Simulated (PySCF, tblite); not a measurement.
**C5H6BS2 radical: geometry, infrared bands and EPR parameters**

Wanted: the infrared bands and EPR parameters of C5H6BS2 radical (`CBSc1cc[c]s1`), by calculation.

The runs use tblite 0.8.0 and PySCF 2.14.0, with density-fitted response routines of our own; the level of theory stands in each step. All values are computed, except where a source is named. Atoms are numbered from 0 throughout.

### 1 Starting geometry

14 atoms, charge 0, multiplicity 2; geometry from: force field or distance geometry start.

Bonds of the start (Å): C0–B1 1.59, B1–S2 1.87, S2–C3 1.82, C3–C4 1.35, C4–C5 1.35, C5–C6 1.35, C6–S7 1.80, S7–C3 1.83, C0–H8 1.12, C0–H9 1.12, C0–H10 1.10, B1–H11 1.18, C4–H12 1.11, C5–H13 1.12.

### 2 Relaxing the molecule with GFN2-xTB

What the job is given:

```
{"job": {"kind": "relax", "xc": "GFN2-xTB", "basis": "xTB"}, "charge": 0, "multiplicity": 2}
C      2.205300     0.423200     0.174400
B      1.940900    -1.052500     0.708200
S      0.405200    -1.891300     0.044900
C     -1.027400    -0.779100     0.121500
C     -1.420300     0.083300    -0.836400
C     -2.516600     0.826300    -0.596300
C     -3.138600     0.663600     0.588600
S     -2.222500    -0.584900     1.498500
H      2.147700     0.382900    -0.945600
H      1.358000     1.029600     0.596000
H      3.194000     0.782600     0.494400
H      2.821800    -1.612000     1.254000
H     -0.852300     0.162900    -1.782300
H     -2.896000     1.564900    -1.342200
```

Run with:

```bash
OMP_NUM_THREADS=1 python probes_run.py task.json out
```

This one command runs all jobs of the session in turn.

Standard output:

```text
step      E/eV     max force
  0    -580.60461    4.731
  1    -580.97091    1.654
  2    -581.10056    1.016
  3    -581.24661    1.341
  4    -581.31671    0.903
  5    -581.42315    0.724
  6    -581.46462    0.634
  7    -581.51042    0.713
  8    -581.53354    0.427
  9    -581.54496    0.242
 10    -581.55078    0.212
 11    -581.55612    0.202
 12    -581.55971    0.159
 13    -581.56285    0.158
 14    -581.56667    0.200
 15    -581.57208    0.250
 16    -581.57899    0.270
 17    -581.58655    0.199
 18    -581.59396    0.210
 19    -581.60090    0.237
 20    -581.60769    0.283
 21    -581.61479    0.267
 22    -581.62226    0.229
 23    -581.63052    0.290
 24    -581.63962    0.278
 25    -581.64849    0.245
 26    -581.65566    0.213
 27    -581.66037    0.161
 28    -581.66358    0.150
 29    -581.66639    0.107
 30    -581.66838    0.098
 31    -581.66937    0.061
 32    -581.66987    0.068
 33    -581.67037    0.054
 34    -581.67115    0.087
 35    -581.67181    0.085
 36    -581.67226    0.051
 37    -581.67254    0.045
 38    -581.67278    0.044
 39    -581.67307    0.052
 40    -581.67344    0.054
 41    -581.67383    0.051
 42    -581.67415    0.044
 43    -581.67439    0.045
 44    -581.67465    0.051
 45    -581.67497    0.049
 46    -581.67533    0.063
 47    -581.67568    0.066
 48    -581.67601    0.062
 49    -581.67634    0.056
 50    -581.67668    0.047
 51    -581.67694    0.030
 52    -581.67711    0.032
 53    -581.67725    0.031
 54    -581.67741    0.032
 55    -581.67765    0.046
 56    -581.67795    0.054
 57    -581.67826    0.046
 58    -581.67854    0.046
 59    -581.67880    0.046
 60    -581.67908    0.047
 61    -581.67937    0.040
 62    -581.67958    0.032
 63    -581.67971    0.021
 64    -581.67979    0.021
 65    -581.67987    0.020
 66    -581.67997    0.025
 67    -581.68010    0.025
 68    -581.68020    0.019
 69    -581.68026    0.017
 70    -581.68030    0.016
 71    -581.68034    0.015
 72    -581.68038    0.015
 73    -581.68040    0.015
 74    -581.68043    0.018
 75    -581.68047    0.020
 76    -581.68054    0.027
 77    -581.68065    0.028
 78    -581.68077    0.024
 79    -581.68086    0.024
 80    -581.68095    0.025
 81    -581.68106    0.039
 82    -581.68126    0.051
 83    -581.68161    0.052
 84    -581.68209    0.061
 85    -581.68262    0.050
 86    -581.68301    0.066
 87    -581.68352    0.079
 88    -581.68392    0.066
 89    -581.68452    0.079
 90    -581.68483    0.040
 91    -581.68505    0.061
 92    -581.68528    0.033
 93    -581.68568    0.044
 94    -581.68600    0.050
 95    -581.68631    0.038
 96    -581.68631    0.088
 97    -581.68658    0.045
 98    -581.68678    0.032
 99    -581.68690    0.045
100    -581.68705    0.059
101    -581.68726    0.048
102    -581.68776    0.051
103    -581.68835    0.100
104    -581.68856    0.116
105    -581.67545    0.553
106    -581.68959    0.085
107    -581.68980    0.085
108    -581.69026    0.045
109    -581.69080    0.054
110    -581.69124    0.069
111    -581.69165    0.052
112    -581.69203    0.060
113    -581.69265    0.117
114    -581.69392    0.070
115    -581.67658    0.538
116    -581.69439    0.061
117    -581.69462    0.050
118    -581.69504    0.057
119    -581.69518    0.082
120    -581.69550    0.026
121    -581.69566    0.020
122    -581.69598    0.064
123    -581.69612    0.037
124    -581.69624    0.018
125    -581.69625    0.041
126    -581.69634    0.022
127    -581.69636    0.022
128    -581.69638    0.012
129    -581.69639    0.010
```

Relaxation path: (not every step is listed)

```tsv
step	energy from step 0 (eV)	largest force (eV/Å)
0	0.0000	4.7315
1	-0.3663	1.6541
2	-0.4959	1.0162
3	-0.6420	1.3409
4	-0.7121	0.9028
5	-0.8185	0.7243
6	-0.8600	0.6340
7	-0.9058	0.7129
8	-0.9289	0.4272
19	-0.9963	0.2366
30	-1.0638	0.0976
41	-1.0692	0.0505
52	-1.0725	0.0323
63	-1.0751	0.0212
74	-1.0758	0.0179
85	-1.0780	0.0499
96	-1.0817	0.0877
107	-1.0852	0.0846
118	-1.0904	0.0574
124	-1.0916	0.0180
125	-1.0916	0.0409
126	-1.0917	0.0219
127	-1.0918	0.0224
128	-1.0918	0.0121
129	-1.0918	0.0100
```

Distances of close pairs at the start and the end, largest changes first:

```tsv
bond	before (Å)	after (Å)	change (Å)
C6–S7	1.796	1.693	-0.103
B1–S2	1.871	1.775	-0.097
C4–C5	1.346	1.425	+0.079
C3–S7	1.834	1.756	-0.077
S2–C3	1.815	1.760	-0.056
C5–H13	1.116	1.073	-0.043
C0–H9	1.124	1.088	-0.036
C0–H8	1.122	1.088	-0.034
```

The end geometry stands in the next job.

### 3 Infrared spectrum with GFN2-xTB

What the job is given:

```
{"job": {"kind": "ir", "xc": "GFN2-xTB", "basis": "xTB"}, "charge": 0, "multiplicity": 2}
C      2.059993     0.461601     0.467193
B      1.906676    -1.091949     0.306083
S      0.355416    -1.917956     0.060165
C     -0.847372    -0.633606     0.047213
C     -1.624250    -0.249571    -1.001783
C     -2.543556     0.784505    -0.660207
C     -2.443832     1.091012     0.643235
S     -1.261818     0.244205     1.510928
H      2.964710     0.825295    -0.016543
H      1.219814     1.041558     0.089779
H      2.165387     0.709653     1.524868
H      2.820733    -1.819430     0.352567
H     -1.547424    -0.675439    -1.986278
H     -3.225154     1.229648    -1.359385
```

Standard output:

```text
mode    cm-1     km/mol
  1      27.6      1.18
  2      60.7      1.30
  3     114.6      0.06
  4     133.1      0.26
  5     222.5      1.21
  6     240.0      1.78
  7     330.1      1.27
  8     373.4      6.50
  9     420.3      1.80
 10     472.2      4.70
 11     608.0      7.26
 12     622.5     17.83
 13     672.0     12.35
 14     686.4      8.46
 15     763.2     21.17
 16     818.9      0.24
 17     832.0     78.56
 18     842.1     60.29
 19     882.1     19.29
 20     912.3     35.88
 21    1004.0     12.66
 22    1056.4     11.97
 23    1115.6    210.22
 24    1138.5      7.46
 25    1252.7      2.53
 26    1389.2     24.73
 27    1429.0     41.11
 28    1474.9      6.50
 29    1489.6      3.33
 30    1540.6      9.48
 31    2663.8    104.40
 32    2988.3     12.36
 33    3023.5     34.15
 34    3029.4      7.37
 35    3123.1      3.35
 36    3148.5      9.39
```

The strongest bands and the atoms that carry them (share of the mass-weighted mode):

```tsv
cm⁻¹	km/mol	atoms
832	78.6	H10 30 %, B1 20 %, C0 15 %, H11 13 %
842	60.3	C6 61 %, S7 18 %
912	35.9	C3 57 %
1116	210.2	B1 46 %, H11 34 %
1389	24.7	H10 32 %, H8 27 %, H9 23 %, C0 17 %
1429	41.1	C3 29 %, C6 26 %, C5 23 %, C4 22 %
2664	104.4	H11 92 %
3024	34.1	H9 47 %, H8 44 %
```

### 4 g tensor and hyperfine couplings: B3LYP/pcH-1

The job, as its differences from that of step 3:

```diff
@@ -1,2 +1,2 @@
-{"job": {"kind": "ir", "xc": "GFN2-xTB", "basis": "xTB"}, "charge": 0, "multiplicity": 2}
+{"job": {"kind": "epr", "basis": "pcH-1"}, "charge": 0, "multiplicity": 2}
 C      2.059993     0.461601     0.467193
```

With the program's defaults for keys left out, this is: UKS B3LYP, pcH-1 on B C H S, non-relativistic, mean-field spin-orbit, GIAO.

Standard output:

```text
UKS, coarse grid
  cycle   1  E = -1015.25963919  |g| = 3.60e-01
  cycle   2  E = -1015.20832198  |g| = 4.58e-01
  cycle   3  E = -1015.31173299  |g| = 1.18e-01
  cycle   4  E = -1015.31879871  |g| = 4.94e-02
  cycle   5  E = -1015.32009630  |g| = 1.19e-02
  cycle   6  E = -1015.32018118  |g| = 8.39e-03
  cycle   7  E = -1015.32023435  |g| = 3.72e-03
  cycle   8  E = -1015.32025155  |g| = 1.90e-03
  cycle   9  E = -1015.32026413  |g| = 9.17e-04
  cycle  10  E = -1015.32026786  |g| = 4.99e-04
UKS, final grid
  cycle   1  E = -1015.32021449  |g| = 5.02e-04
  cycle   2  E = -1015.32021457  |g| = 6.41e-04
  cycle   3  E = -1015.32021483  |g| = 1.44e-04
  cycle   4  E = -1015.32021487  |g| = 1.37e-04
  cycle   5  E = -1015.32021493  |g| = 8.34e-05
  cycle   6  E = -1015.32021494  |g| = 1.37e-05
E = -1015.32021494 Eh   <S^2> = 0.7598 (exact 0.7500)
g shifts (ppm)      1          2          3
  rmc          -171       -171       -171
  gc             28         22        -48
  oz_so       -3328       -365       1753
  total       -3471       -514       1535
hyperfine (MHz)  atom isotope    a_iso     a_fc   dipolar eigenvalues
    0   13C       0.12       0.12     -0.24     -0.06      0.30
    1   11B      -1.97      -1.96     -0.61      0.01      0.60
    2   33S      -1.11      -1.12     -3.84     -2.97      6.81
    3   13C      33.64      33.64    -11.93     -0.24     12.17
    4   13C      51.03      51.00     -5.61     -2.50      8.11
    5   13C      22.51      22.52    -17.15     -0.26     17.41
    6   13C     514.38     514.66    -75.21    -54.43    129.63
    7   33S      50.09      50.05     -4.91     -4.53      9.44
    8    1H       0.25       0.25     -0.49     -0.38      0.87
    9    1H       0.40       0.40     -1.36     -1.12      2.49
   10    1H       0.47       0.46     -0.75     -0.52      1.27
   11    1H       0.24       0.24     -0.57     -0.34      0.91
   12    1H      10.09      10.08     -3.34     -2.16      5.50
   13    1H      40.34      40.36     -6.67     -5.20     11.87
```

It took 98 s on 1 thread of Arm Neoverse V1, shared host; peak memory 0.97 GiB.

Principal g values 1.99885, 2.00181, 2.00385; g(iso) = 2.00150, against 2.00232 for a free electron.

Mean a(iso) over the nuclei that a row names, and the largest dipolar term of the row (other rows stand at the frozen geometry):

```tsv
nuclei	isotope	a(iso) (MHz)	a(iso) (G, at g = 2.0023)	largest dipolar term (MHz)
C6	13C	514.4	183.5	129.6
C4	13C	51.0	18.2	8.1
S7	33S	50.1	17.9	9.4
H13	1H	40.3	14.4	11.9
C3	13C	33.6	12.0	12.2
C5	13C	22.5	8.0	17.4
H12	1H	10.1	3.6	5.5
B1	11B	-2.0	-0.7	-0.6
S2	33S	-1.1	-0.4	6.8
H8, H9, H10	1H	0.4	0.1	2.5
H11	1H	0.2	0.1	0.9
C0	13C	0.1	0.0	0.3
```

Mulliken spin populations:

C0 0.00; B1 0.01; S2 0.03; C3 0.00; C4 0.07; C5 -0.09; C6 0.98; S7 -0.01; H8 0.00; H9 0.00; H10 0.00; H11 0.00; H12 0.00; H13 0.02

In first order the couplings over 0.8 MHz of 1H, 11B give 16 distinct lines over 20.1 G, if the averaged nuclei exchange fast.

The fields below are evaluated on a grid from the run's orbitals.

ELF in a plane through or near 5 of the atoms.

Ten even steps from ' ' (0.00) to '@' (1.00):
```
                                                        
                                                        
                                      ..                
                ....              ..--++==::            
            ..++%%##--      ::::..--##%%##++..          
            ==@@@@@@##    ..++++--++%%%%%%**::          
            **@@@@@@%%    ::####++**++++%%++..          
            ==@@@@@@##..  ::####****::..##==..          
              ==####++..  ::++**====++%%%%++..          
              ..==**++..  ::**##==  --##%%++--..        
          ::====--::==::..++++--==----++**++--..        
        **@@@@@@++  --##++##**++==##++====--::          
        @@@@@@@@@@--##**::**%%++####**==::..            
        @@@@@@@@@@==##::##..##----++++--..              
        **@@@@@@**..==--::==##::  ..::..                
        ..##%%**..  --%%@@@@##::                        
          ....      ::##@@%%##::                        
                    ..++****==..                        
                      ..::::..                          
                                                        
```
The map spans 12.4 Å across and 8.5 Å up, centred on the molecule. Atoms in the plane (x, y in Å): S2 (-0.7, -1.7), C3 (0.7, -0.6), C6 (2.4, 1.2), H10 (-2.3, 1.4), H11 (-3.1, -1.4).

log10 of the density (e/Å³) in the same plane.

Ten even steps from ' ' (-4.0) to '@' (2.0):
```
                                                        
                                  ......                
                ......    ........::::::::....          
            ..::::::::....::::::----------::::..        
          ..::--------::::------==========--::..        
        ..::--==++++==------======++++++++==--::        
        ..::--++****++======++++++********++--::..      
        ..::==++****++======++******####**++==--..      
        ..::--++++**++====++++********##**++==--::..    
        ::----==++**++====++******++******++==--::..    
      ..::--==++++****++++++**%%##**++++++++==--::      
      ..--==++**************##@@##****++++==----..      
      ::--==************##**********++++==----::..      
      ..--==++****++**##@@##**++++++====----::..        
      ..--====++++++++**##****++======----::..          
      ..::----======++******++==------::::..            
        ..::::::::--==++++++==----::::....              
          ......::::--======----::..                    
                ....::::----::::..                      
                    ..........                          
```
The map spans 12.4 Å across and 8.5 Å up, centred on the molecule. Atoms in the plane (x, y in Å): S2 (-0.7, -1.7), C3 (0.7, -0.6), C6 (2.4, 1.2), H10 (-2.3, 1.4), H11 (-3.1, -1.4).

On the surface of density 0.002 e/bohr³ the electrostatic potential runs from -0.48 V near S2 to 1.13 V near H13.

The spin density lies nearest to C6 77 %.

### 5 Outcome

```
                                 quantity                  value
strongest single infrared mode (GFN2-xTB)  1116 cm⁻¹, 210 km/mol
             zero-point energy (GFN2-xTB)          58.5 kcal/mol
                           g(iso) (B3LYP)                2.00150
                                     ⟨S²⟩     0.760 (exact 0.75)
       largest a(iso) (averaged by class)   13C on C6, 514.4 MHz
    surface potential, least and greatest     -0.48 V and 1.13 V
```

**Reading.** Over 129 steps the energy fell by 1.092 eV; of the close pairs, C6–S7 changed most, 1.796 to 1.693 Å. No mode is imaginary among the 36: a minimum at this level. The strongest single mode, at 1116 cm⁻¹, moves mainly B1 and H11. GFN2-xTB is a fitted tight-binding method: band positions and strengths are rough. Its intensities can rank the bands wrongly. C6 carries the largest spin population, 0.98 e. The isotropic g lies 0.8 ppt below the free-electron value.
